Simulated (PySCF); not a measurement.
**Ways to converge the SCF of YS⁻**

The same problem is solved with other solver options, one edit a run.

The runs use PySCF 2.14.0; method and basis as typed in the scripts.

1 further run of the same task is left out (set aside as unsound or not needed).

### Step 1. Where the work starts

YS⁻: 2 atoms, charge -1, spin multiplicity 1.

Bond lengths: Y1–S2 2.295 Å.

### Step 2. The base run

input.py reads:

```python
from pyscf import gto, scf, mp

mol = gto.M(
    atom='Y 0 0 0; S 0 0 2.295',
    basis='lanl2dz',
    ecp={'Y': 'lanl2dz', 'S': 'lanl2dz'},
    charge=-1,
    spin=0,
    symmetry=True,
    verbose=4,
)
mf = scf.RHF(mol)
mf.kernel()
mp.MP2(mf).kernel()
mf.dip_moment()
print('orbital energies (hartree):', mf.mo_energy[..., max(0, mol.nelec[1]-3):mol.nelec[0]+3].round(4))
```

Run with:

```sh
$ python input.py
```

The log of this run is left out.

Base result: E(SCF) = -47.467258 Eh, 10 cycles, E(MP2) − E(SCF) = -0.15944 Eh.

The bond length is a typed value, not an optimised one. The dipole of an ion depends on the origin.

### Step 3. Level shift 0.1 hartree

Run 1 changes level shift: none → 0.1 hartree.

Changes to input.py since step 2:

```diff
@@ -12,2 +12,3 @@
 mf = scf.RHF(mol)
+mf.level_shift = 0.1
 mf.kernel()
```

Run with:

```sh
$ python input.py
```

Log, shortened:

```text
[lines on the frontier levels of each cycle are left out]
PySCF version 2.14.0

[INPUT] verbose = 4
[INPUT] num. atoms = 2
[INPUT] num. electrons = 18
[INPUT] charge = -1
[INPUT] spin (= nelec alpha-beta = 2S) = 0
[INPUT] symmetry True subgroup None
[INPUT] Mole.unit = angstrom
[INPUT] Symbol           X                Y                Z      unit          X                Y                Z       unit  Magmom
[INPUT]  1 Y      0.000000000000   0.000000000000   0.000000000000 AA    0.000000000000   0.000000000000   0.000000000000 Bohr   0.0
[INPUT]  2 S      0.000000000000   0.000000000000   2.295000000000 AA    0.000000000000   0.000000000000   4.336921455877 Bohr   0.0

nuclear repulsion = 15.2181681571765
point group symmetry = Coov
symmetry origin: [0.         0.         1.26164988]
symmetry axis x: [1. 0. 0.]
symmetry axis y: [0. 1. 0.]
symmetry axis z: [0. 0. 1.]
num. orbitals of irrep A1 = 12
num. orbitals of irrep E1x = 7
num. orbitals of irrep E1y = 7
num. orbitals of irrep E2x = 2
num. orbitals of irrep E2y = 2
number of shells = 11
number of NR pGTOs = 55
number of NR cGTOs = 30
basis = lanl2dz
ecp = {'Y': 'lanl2dz', 'S': 'lanl2dz'}

******** <class 'pyscf.scf.hf_symm.SymAdaptedRHF'> ********
method = SymAdaptedRHF
initial guess = minao
damping factor = 0
level_shift factor = 0.1
DIIS = <class 'pyscf.scf.diis.CDIIS'>
diis_start_cycle = 1
diis_space = 8
diis_damp = 0
SCF conv_tol = 1e-09
SCF conv_tol_grad = None
SCF max_cycles = 50
direct_scf = True
direct_scf_tol = 1e-13
Freeze 0 electrons in irreps []
    18 free electrons in irreps A1 E1x E1y E2x E2y
Set gradient conv threshold to 3.16228e-05
Initial guess from minao.
init E= -47.9864043271706
cycle= 1 E= -47.3335331797588  delta_E= 0.653  |g|= 0.492  |ddm|= 4.05
cycle= 2 E= -47.4532484806345  delta_E= -0.12  |g|= 0.173  |ddm|= 1.25
cycle= 3 E= -47.4653788582795  delta_E= -0.0121  |g|= 0.0328  |ddm|= 0.212
cycle= 4 E= -47.4666546524731  delta_E= -0.00128  |g|= 0.0146  |ddm|= 0.0815
cycle= 5 E= -47.4670939711514  delta_E= -0.000439  |g|= 0.00723  |ddm|= 0.0528
cycle= 6 E= -47.4672309676334  delta_E= -0.000137  |g|= 0.00273  |ddm|= 0.0375
cycle= 7 E= -47.4672539486939  delta_E= -2.3e-05  |g|= 0.00104  |ddm|= 0.0171
cycle= 8 E= -47.4672575331949  delta_E= -3.58e-06  |g|= 0.000416  |ddm|= 0.0068
cycle= 9 E= -47.4672581541294  delta_E= -6.21e-07  |g|= 0.000165  |ddm|= 0.00284
cycle= 10 E= -47.4672582454385  delta_E= -9.13e-08  |g|= 6.58e-05  |ddm|= 0.00109
cycle= 11 E= -47.4672582584537  delta_E= -1.3e-08  |g|= 3.11e-05  |ddm|= 0.000409
cycle= 12 E= -47.4672582612725  delta_E= -2.82e-09  |g|= 1.16e-05  |ddm|= 0.000216
cycle= 13 E= -47.4672582616512  delta_E= -3.79e-10  |g|= 4.2e-06  |ddm|= 8.37e-05
Extra cycle  E= -47.4672582616953  delta_E= -4.41e-11  |g|= 1.88e-06  |ddm|= 3.03e-05
converged SCF energy = -47.4672582616953

******** <class 'pyscf.mp.mp2.RMP2'> ********
nocc = 9, nmo = 30
E(RMP2) = -47.6266992980071  E_corr = -0.1594410363118
E(SCS-RMP2) = -47.6198957622207  E_corr = -0.152637500525395
E_corr(same-spin) = -0.0446443189024215
E_corr(oppo-spin) = -0.114796717409379

WARN: System has nonzero charge -1; the dipole moment is origin-dependent.
Location of origin: [0. 0. 0.]

Dipole moment(X, Y, Z, Debye):  0.00000,  0.00000, -6.30097
orbital energies (hartree): [-0.1511 -0.1511 -0.0491  0.1446  0.1446  0.1651]
```

Run time: 1.5 s. Hardware: 1 thread, shared host.

Outcome: E(SCF) = -47.467258 Eh (no change), 13 cycles, E(MP2) − E(SCF) = -0.15944 Eh.

### Step 4. Level shift 1 hartree

Run 2 changes level shift: none → 1 hartree.

Changes to input.py since step 2:

```diff
@@ -12,2 +12,3 @@
 mf = scf.RHF(mol)
+mf.level_shift = 1.0
 mf.kernel()
```

Run with:

```sh
$ python input.py
```

Log, shortened:

```text
[lines on the frontier levels of each cycle are left out]
[... 34 set-up lines left out, the same as in an earlier log ...]
level_shift factor = 1.0
[... 13 set-up lines left out, the same as in an earlier log ...]
init E= -47.9864043271706
cycle= 1 E= -46.7981933639365  delta_E= 1.19  |g|= 1.26  |ddm|= 3.45
cycle= 2 E= -47.3132246488606  delta_E= -0.515  |g|= 0.494  |ddm|= 1.14
cycle= 3 E= -47.4081861327291  delta_E= -0.095  |g|= 0.26  |ddm|= 0.402
cycle= 4 E= -47.4386981227889  delta_E= -0.0305  |g|= 0.163  |ddm|= 0.204
cycle= 5 E= -47.4520752102838  delta_E= -0.0134  |g|= 0.117  |ddm|= 0.157
cycle= 6 E= -47.4591486465853  delta_E= -0.00707  |g|= 0.0835  |ddm|= 0.117
cycle= 7 E= -47.4628114129096  delta_E= -0.00366  |g|= 0.0609  |ddm|= 0.0937
cycle= 8 E= -47.4647925019438  delta_E= -0.00198  |g|= 0.045  |ddm|= 0.0754
cycle= 9 E= -47.4658789285987  delta_E= -0.00109  |g|= 0.0324  |ddm|= 0.0558
cycle= 10 E= -47.4664546538537  delta_E= -0.000576  |g|= 0.0238  |ddm|= 0.042
[... 20 lines of further cycles left out ...]
cycle= 31 E= -47.46725820721  delta_E= -2.71e-08  |g|= 0.000147  |ddm|= 0.000262
cycle= 32 E= -47.4672582247916  delta_E= -1.76e-08  |g|= 0.000118  |ddm|= 0.000204
cycle= 33 E= -47.4672582363905  delta_E= -1.16e-08  |g|= 9.55e-05  |ddm|= 0.000164
cycle= 34 E= -47.4672582443307  delta_E= -7.94e-09  |g|= 7.91e-05  |ddm|= 0.000139
cycle= 35 E= -47.4672582498164  delta_E= -5.49e-09  |g|= 6.54e-05  |ddm|= 0.000119
cycle= 36 E= -47.4672582535618  delta_E= -3.75e-09  |g|= 5.38e-05  |ddm|= 9.92e-05
cycle= 37 E= -47.4672582561394  delta_E= -2.58e-09  |g|= 4.46e-05  |ddm|= 8.53e-05
cycle= 38 E= -47.4672582578977  delta_E= -1.76e-09  |g|= 3.65e-05  |ddm|= 7.28e-05
cycle= 39 E= -47.4672582590933  delta_E= -1.2e-09  |g|= 3.01e-05  |ddm|= 6.13e-05
cycle= 40 E= -47.4672582599186  delta_E= -8.25e-10  |g|= 2.49e-05  |ddm|= 5.29e-05
Extra cycle  E= -47.4672582613151  delta_E= -1.4e-09  |g|= 1.2e-05  |ddm|= 0.00015
converged SCF energy = -47.4672582613151

******** <class 'pyscf.mp.mp2.RMP2'> ********
nocc = 9, nmo = 30
E(RMP2) = -47.6266987334015  E_corr = -0.159440472086384
E(SCS-RMP2) = -47.6198953001729  E_corr = -0.152637038857816
E_corr(same-spin) = -0.0446440703605903
E_corr(oppo-spin) = -0.114796401725794

WARN: System has nonzero charge -1; the dipole moment is origin-dependent.
Location of origin: [0. 0. 0.]

Dipole moment(X, Y, Z, Debye):  0.00000,  0.00000, -6.30034
orbital energies (hartree): [-0.1511 -0.1511 -0.0491  0.1446  0.1446  0.1651]
```

It took 1.7 s on 1 thread, shared host.

Result: E(SCF) = -47.467258 Eh (no change), 40 cycles, E(MP2) − E(SCF) = -0.15944 Eh.

### Step 5. Second-order solver on

Run 3 changes second-order solver: off → on.

Changes to input.py since step 2:

```diff
@@ -12,2 +12,3 @@
 mf = scf.RHF(mol)
+mf = mf.newton()
 mf.kernel()
```

Run with:

```sh
$ python input.py
```

Log:

```text
[... 32 set-up lines left out, the same as in an earlier log ...]
******** <class 'pyscf.soscf.newton_ah.SecondOrderSymAdaptedRHF'> ********
method = SecondOrderSymAdaptedRHF
[... 2 set-up lines left out, the same as in an earlier log ...]
level_shift factor = 0
[... 9 set-up lines left out, the same as in an earlier log ...]
******** <class 'pyscf.scf.hf_symm.SymAdaptedRHF'> Newton solver flags ********
SCF tol = 1e-09
conv_tol_grad = None
max. SCF cycles = 50
[... 2 set-up lines left out, the same as in an earlier log ...]
max_cycle_inner = 12
max_stepsize = 0.05
ah_start_tol = 1e+09
ah_level_shift = 0
ah_conv_tol = 1e-12
ah_lindep = 1e-14
ah_start_cycle = 1
ah_max_cycle = 40
ah_grad_trust_region = 2.5
kf_interval = 4
kf_trust_region = 5
canonicalization = True
Set conv_tol_grad to 3.16228e-05
[... 1 set-up line left out, the same as in an earlier log ...]
Initial guess E= -47.3581037338979  |g|= 0.405107
macro= 0  E= -47.4213843765414  delta_E= -0.0632806  |g|= 0.225743  3 KF 13 JK
macro= 1  E= -47.4653701336051  delta_E= -0.0439858  |g|= 0.18327  2 KF 6 JK
macro= 2  E= -47.4672582602511  delta_E= -0.00188813  |g|= 0.000327542  3 KF 12 JK
macro= 3  E= -47.4672582616544  delta_E= -1.40336e-09  |g|= 3.35169e-05  1 KF 4 JK
macro= 4  E= -47.4672582616545  delta_E= -2.84217e-14  |g|= 6.82112e-06  1 KF 2 JK
Canonicalize SCF orbitals
macro X = 5  E=-47.4672582616545  |g|= 6.82112e-06  total 11 KF 43 JK
converged SCF energy = -47.4672582616545

******** <class 'pyscf.mp.mp2.RMP2'> ********
nocc = 9, nmo = 30
E(RMP2) = -47.6266992079953  E_corr = -0.159440946340841
E(SCS-RMP2) = -47.6198957004565  E_corr = -0.152637438802044
E_corr(same-spin) = -0.0446442655464978
E_corr(oppo-spin) = -0.114796680794343

WARN: System has nonzero charge -1; the dipole moment is origin-dependent.
Location of origin: [0. 0. 0.]

Dipole moment(X, Y, Z, Debye):  0.00000,  0.00000, -6.30098
orbital energies (hartree): [-0.1511 -0.1511 -0.0491  0.1446  0.1446  0.1651]
```

Wall time 1.5 s (1 thread, shared host).

This run: E(SCF) = -47.467258 Eh (no change), 5 macro-iterations, E(MP2) − E(SCF) = -0.15944 Eh.

### Step 6. Damping 0.8

Run 4 changes damping: none → 0.8.

Changes to input.py since step 2:

```diff
@@ -12,2 +12,3 @@
 mf = scf.RHF(mol)
+mf.damp = 0.8
 mf.kernel()
```

Run with:

```sh
$ python input.py
```

Log, shortened:

```text
[lines on the frontier levels of each cycle are left out]
[... 33 set-up lines left out, the same as in an earlier log ...]
damping factor = 0.8
[... 14 set-up lines left out, the same as in an earlier log ...]
init E= -47.9864043271706
cycle= 1 E= -47.3581037338979  delta_E= 0.628  |g|= 0.405  |ddm|= 4.18
cycle= 2 E= -47.4542279687903  delta_E= -0.0961  |g|= 0.163  |ddm|= 1.48
cycle= 3 E= -47.465269297663  delta_E= -0.011  |g|= 0.0562  |ddm|= 0.28
cycle= 4 E= -47.4669446054504  delta_E= -0.00168  |g|= 0.0115  |ddm|= 0.11
cycle= 5 E= -47.4672034976283  delta_E= -0.000259  |g|= 0.0046  |ddm|= 0.0475
cycle= 6 E= -47.4672526634524  delta_E= -4.92e-05  |g|= 0.00132  |ddm|= 0.0276
cycle= 7 E= -47.4672575043674  delta_E= -4.84e-06  |g|= 0.00049  |ddm|= 0.00916
cycle= 8 E= -47.4672582226932  delta_E= -7.18e-07  |g|= 0.000117  |ddm|= 0.00338
cycle= 9 E= -47.4672582612736  delta_E= -3.86e-08  |g|= 1.5e-05  |ddm|= 0.000879
cycle= 10 E= -47.4672582616865  delta_E= -4.13e-10  |g|= 3.07e-06  |ddm|= 0.000135
Extra cycle  E= -47.467258261702  delta_E= -1.55e-11  |g|= 1.2e-06  |ddm|= 2.41e-05
converged SCF energy = -47.467258261702

******** <class 'pyscf.mp.mp2.RMP2'> ********
nocc = 9, nmo = 30
E(RMP2) = -47.6266994415596  E_corr = -0.159441179857619
E(SCS-RMP2) = -47.6198958894121  E_corr = -0.152637627710143
E_corr(same-spin) = -0.0446443709065381
E_corr(oppo-spin) = -0.114796808951081

WARN: System has nonzero charge -1; the dipole moment is origin-dependent.
Location of origin: [0. 0. 0.]

Dipole moment(X, Y, Z, Debye):  0.00000,  0.00000, -6.30103
orbital energies (hartree): [-0.1511 -0.1511 -0.0491  0.1446  0.1446  0.1651]
```

Wall time 1.4 s (1 thread, shared host).

Outcome: E(SCF) = -47.467258 Eh (no change), 10 cycles, E(MP2) − E(SCF) = -0.15944 Eh.


### Step 7. All runs together

```
                    run  E(SCF) (hartree)  from base (eV)   cycles  gap (eV)              after the SCF
                   base        -47.467258               0       10      5.27  MP2 correlation -4.339 eV
level shift 0.1 hartree        -47.467258          0.0000       13      5.27  MP2 correlation -4.339 eV
  level shift 1 hartree        -47.467258          0.0000       40      5.27  MP2 correlation -4.339 eV
 second-order solver on        -47.467258          0.0000  5 macro      5.27  MP2 correlation -4.339 eV
            damping 0.8        -47.467258          0.0000       10      5.27  MP2 correlation -4.339 eV
```

Wall time on 1 thread, shared host, start-up included: base 1.6 s; level shift 0.1 hartree 1.5 s; level shift 1 hartree 1.7 s; second-order solver on 1.5 s; damping 0.8 1.4 s.

Distance from each run's final energy (log10 hartree) by cycle:

```
                    run  cycle 1  cycle 2  cycle 3  cycle 5  cycle 8  cycle 12
                   base     -1.0     -1.9     -2.7     -4.3     -7.4      done
level shift 0.1 hartree     -0.9     -1.9     -2.7     -3.8     -6.1      -9.4
  level shift 1 hartree     -0.2     -0.8     -1.2     -1.8     -2.6      -3.5
 second-order solver on     -1.3     -2.7     -8.9    < -11     done      done
            damping 0.8     -1.0     -1.9     -2.7     -4.3     -7.4      done
```

In words: No change of the SCF energy comes from level shift 0.1 hartree or level shift 1 hartree or second-order solver on or damping 0.8. The base needs 10 cycles and the run with level shift 1 hartree needs 40. The cycles with damping 0.8 repeat those of the base digit for digit, so the setting never acted.
